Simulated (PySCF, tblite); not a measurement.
# C4H4O2: Lewis adducts, NMR shifts, part 3 of 3

tblite 0.8.0 and PySCF 2.14.0. Atoms count from 0.

### Step 21. Single point (CH3−): wB97X-D3(BJ)/ma-def2-TZVP in dimethylsulfoxide

Geometry: PBE0-D3(BJ)/ma-def2-SVP.

What the job is given:

```
{"job": {"kind": "sp", "xc": "wB97X", "basis": "ma-def2-TZVP", "d3": "d3bj", "grid": 2, "solvent": "dimethylsulfoxide"}, "charge": -1, "multiplicity": 1}
C      0.132473    -0.101303     0.226832
H      0.872309    -0.010293    -0.598983
H     -0.683927    -0.781647    -0.101811
H     -0.300412     0.903247     0.428426
```

The log of the run:

```text
final grid: 27328 points
cycle   1  E = -39.9869120666  dE = -5.214e-03  |g| = 5.053e-02  |ddm| = 3.468e-01
cycle   2  E = -39.9877508132  dE = -8.387e-04  |g| = 3.701e-02  |ddm| = 1.453e-01
cycle   3  E = -39.9881960281  dE = -4.452e-04  |g| = 8.008e-03  |ddm| = 4.038e-02
cycle   4  E = -39.9882917956  dE = -9.577e-05  |g| = 1.700e-03  |ddm| = 6.120e-02
cycle   5  E = -39.9882998757  dE = -8.080e-06  |g| = 6.638e-04  |ddm| = 1.153e-02
cycle   6  E = -39.9883011738  dE = -1.298e-06  |g| = 1.438e-04  |ddm| = 5.394e-03
cycle   7  E = -39.9883012211  dE = -4.732e-08  |g| = 5.036e-05  |ddm| = 9.736e-04
cycle   8  E = -39.9883012250  dE = -3.818e-09  |g| = 5.254e-06  |ddm| = 3.283e-04
converged SCF energy = -39.9883012250
```

Run time: 0.66 s. Hardware: 1 thread of Arm Neoverse V1, shared host.

### Step 22. Lewis adducts: wB97X-D3(BJ)/ma-def2-TZVP

This step combines the energies above: geometries from PBE0-D3(BJ)/ma-def2-SVP, zero-point and thermal terms from PBE0-D3(BJ)/ma-def2-SVP.

What the job is given:

```
{"job": {"kind": "la", "atoms": [1], "partners": ["H-", "CH3-"], "geom": {"xc": "PBE0", "basis": "ma-def2-SVP", "d3": "d3bj", "grid": 1}, "hess": 1, "level": {"xc": "wB97X", "basis": "ma-def2-TZVP", "d3": "d3bj", "solvents": ["dimethylsulfoxide"]}}, "charge": 0, "multiplicity": 1}
O     -1.816432     1.182758    -1.150175
C     -0.859525     0.698510    -0.632175
C     -0.730262    -0.585973     0.167860
C      0.718068    -0.597759     0.533048
C      1.268275     0.498311     0.005857
O      0.380969     1.284509    -0.687733
H     -1.050418    -1.435812    -0.457789
H     -1.420368    -0.551115     1.027081
H      1.236026    -1.354894     1.118004
H      2.289477     0.873652     0.031498
```

Output (the driver's rows laid out field by field):

```text
Lewis adducts, wB97X-D3(BJ)/ma-def2-TZVP // PBE0-D3(BJ)/ma-def2-SVP

row 1
  formula                 C4H5O2
  charge                  -1
  multiplicity            1
  smiles                  O=CC/C=C\[O-]
  kept                    no
  pieces                  1
  point_group             C1
  partner                 H-
  start_atom              1
  bound_to                1 C 1.118
  nearest                 1 C 1.118
  parent_bonds_kept       no
  electronic              221.52
  enthalpy                207.28
  free_energy             184.23
  solution                dimethylsulfoxide 93.66
  partner_charge          0.093

row 2
  formula                 C5H7O2
  charge                  -1
  multiplicity            1
  smiles                  CC(=O)C/C=C\[O-]
  kept                    no
  pieces                  1
  point_group             C1
  partner                 CH3-
  start_atom              1
  bound_to                1 C 1.499
  nearest                 1 C 1.499
  parent_bonds_kept       no
  electronic              294.1
  enthalpy                282.04
  free_energy             242.08
  solution                dimethylsulfoxide 194.67
  partner_charge          -0.01
```

It took 30 min on 1 thread of Arm Neoverse V1, shared host.

Some single points behind these values are not shown above.

Energy given off on binding (kJ/mol, gas phase, 298 K for the thermal columns):

```
partner                    nearest atom  electronic  enthalpy  free energy
     H-  C1, 1.12 Å (parent rearranged)       221.5     207.3        184.2
   CH3-  C1, 1.50 Å (parent rearranged)       294.1     282.0        242.1
```

Enthalpies in a continuum (kJ/mol, same sign): dimethylsulfoxide: H- 93.7, CH3- 194.7.

### Step 23. NMR shifts: GIAO PBE0/pcSseg-1

What the job is given:

```
{"job": {"kind": "nmr", "xc": "PBE0", "basis": "pcSseg-1", "pop": false}, "charge": 0, "multiplicity": 1}
O     -1.816432     1.182758    -1.150175
C     -0.859525     0.698510    -0.632175
C     -0.730262    -0.585973     0.167860
C      0.718068    -0.597759     0.533048
C      1.268275     0.498311     0.005857
O      0.380969     1.284509    -0.687733
H     -1.050418    -1.435812    -0.457789
H     -1.420368    -0.551115     1.027081
H      1.236026    -1.354894     1.118004
H      2.289477     0.873652     0.031498
```

Level: GIAO PBE0/pcSseg-1 NMR shielding, non-relativistic, gas phase.

The log of the run:

```text
coarse grid: 9000 points
cycle   1  E = -304.6897910304  dE =  1.199e+00  |g| = 8.712e-01  |ddm| = 2.939e+00
cycle   2  E = -304.3169662900  dE =  3.728e-01  |g| = 1.664e+00  |ddm| = 1.681e+00
cycle   3  E = -304.8232186320  dE = -5.063e-01  |g| = 2.400e-01  |ddm| = 1.241e+00
cycle   4  E = -304.8333102714  dE = -1.009e-02  |g| = 8.836e-02  |ddm| = 2.025e-01
cycle   5  E = -304.8344795414  dE = -1.169e-03  |g| = 2.593e-02  |ddm| = 5.636e-02
cycle   6  E = -304.8346169044  dE = -1.374e-04  |g| = 8.489e-03  |ddm| = 2.282e-02
cycle   7  E = -304.8346320048  dE = -1.510e-05  |g| = 3.047e-03  |ddm| = 8.226e-03
cycle   8  E = -304.8346341089  dE = -2.104e-06  |g| = 5.538e-04  |ddm| = 2.464e-03
final grid: 88736 points
cycle   9  E = -304.8918418570  dE = -6.629e-06  |g| = 1.302e-02  |ddm| = 1.973e-02
cycle  10  E = -304.8917826555  dE =  5.920e-05  |g| = 2.222e-02  |ddm| = 2.075e-02
cycle  11  E = -304.8918717676  dE = -8.911e-05  |g| = 2.037e-03  |ddm| = 1.398e-02
cycle  12  E = -304.8918725409  dE = -7.734e-07  |g| = 3.046e-04  |ddm| = 1.296e-03
cycle  13  E = -304.8918725531  dE = -1.213e-08  |g| = 1.618e-04  |ddm| = 3.138e-04
cycle  14  E = -304.8918725582  dE = -5.102e-09  |g| = 4.846e-05  |ddm| = 1.377e-04
cycle  15  E = -304.8918725587  dE = -5.380e-10  |g| = 1.081e-05  |ddm| = 4.199e-05
converged SCF energy = -304.8918725587

GIAO shielding tensors (ppm)
atom      isotropic    diamagn.    paramagn.     s11        s22        s33       span
  0 O     -109.212     397.745    -506.958   -422.028   -225.423    319.813    741.841
  1 C        7.100     248.996    -241.896    -94.398     46.172     69.525    163.923
  2 C      150.814     251.991    -101.177    141.703    146.555    164.184     22.482
  3 C       74.634     256.183    -181.549    -26.561     99.836    150.627    177.188
  4 C       31.884     251.393    -219.508    -74.400     71.190     98.862    173.262
  5 O       49.838     399.136    -349.298   -137.344     96.172    190.685    328.029
  6 H       28.314      28.599      -0.285     24.616     26.584     33.743      9.126
  7 H       28.322      28.619      -0.298     24.611     26.613     33.741      9.130
  8 H       25.760      30.479      -4.720     24.421     25.509     27.349      2.929
  9 H       24.489      29.115      -4.626     22.814     23.709     26.944      4.130
```

It took 9.9 s on 1 thread of Arm Neoverse V1, shared host; peak memory 0.63 GiB.

No reference compound was run at this level, so shieldings alone are listed. Atoms listed in one row are averaged.

| atoms | environment | σ (ppm) |
| --- | --- | --- |
| C1 | ester carbonyl carbon | 7.1 |
| C4 | alkene carbon bearing oxygen | 31.9 |
| C3 | β carbon of an enol-ether or enamine type C=C | 74.6 |
| C2 | sp3 CH2 α to a carbonyl | 150.8 |
| H9 | hydrogen on an alkene carbon bearing oxygen | 24.49 |
| H8 | hydrogen on a β carbon of an enol-ether or enamine type C=C | 25.76 |
| H6, H7 | hydrogen on an sp3 CH2 α to a carbonyl | 28.32 |
| O0 | ester carbonyl oxygen | -109.2 |
| O5 | ester alkoxy oxygen | 49.8 |

Ring of atoms C1, C2, C3, C4, O5: NICS(0) -2.4, NICS(1) -3.0, NICS(1)zz -4.6 ppm (means of both faces).

### Step 24. Spectra of the species

The job, as its differences from that of step 23:

```diff
@@ -1,2 +1,2 @@
-{"job": {"kind": "nmr", "xc": "PBE0", "basis": "pcSseg-1", "pop": false}, "charge": 0, "multiplicity": 1}
+{"job": {"kind": "la", "atoms": [1], "partners": ["H-", "CH3-"], "geom": {"xc": "PBE0", "basis": "ma-def2-SVP", "d3": "d3bj", "grid": 1}, "hess": 1, "level": {"xc": "wB97X", "basis": "ma-def2-TZVP", "d3": "d3bj", "solvents": ["dimethylsulfoxide"]}, "spectra": true}, "charge": 0, "multiplicity": 1}
 O     -1.816432     1.182758    -1.150175
```

The log of the run:

```text
nmr O=C1CC=CO1 +0: GIAO PBE0/pcSseg-1 NMR shielding, non-relativistic, gas phase
```

Run time: 10 s. Hardware: 1 thread of Arm Neoverse V1, shared host; peak memory 0.63 GiB.

This step only lists the spectra that were run on the species above.

### Step 25. Summary of results

What follows sums up all 3 parts.

```
                                                                 quantity                                                                                  value
                                strongest single infrared mode (GFN2-xTB)                                                                  1825 cm⁻¹, 565 km/mol
                                             zero-point energy (GFN2-xTB)                                                                          45.0 kcal/mol
                                                              point group                                                                                     Cs
                                     rotational constants (main isotopes)                                                                   8.37, 3.91, 2.71 GHz
                   binding enthalpy (−ΔH), H- (wB97X-D3(BJ)/ma-def2-TZVP)                                                                           207.3 kJ/mol
                 binding enthalpy (−ΔH), CH3- (wB97X-D3(BJ)/ma-def2-TZVP)                                                                           282.0 kJ/mol
shieldings of C, H, O (PBE0/pcSseg-1, a mean where the table joins atoms)  C1 7.1, C4 31.9, C3 74.6, C2 150.8, H9 24.5, H8 25.8, H6 28.3, O0 -109.2 ppm and more
```

What this shows: All 24 modes are real, so the xTB geometry is a minimum. The strongest single mode, at 1825 cm⁻¹, moves mainly C1 and O0. Unscaled tight-binding wavenumbers are off by several per cent, some by more. Its intensities can rank the bands wrongly. Over 6 steps the energy fell by 0.027 eV; of the close pairs, C3–H8 changed most, 1.071 to 1.088 Å (PBE0/ma-def2-SVP). At wB97X-D3(BJ)/ma-def2-TZVP the binding enthalpy (−ΔH) runs from 207.3 kJ/mol (H-) to 282.0 kJ/mol (CH3-). At PBE0/pcSseg-1: The largest span, 742 ppm, is at O0, where the paramagnetic term is -507 ppm.
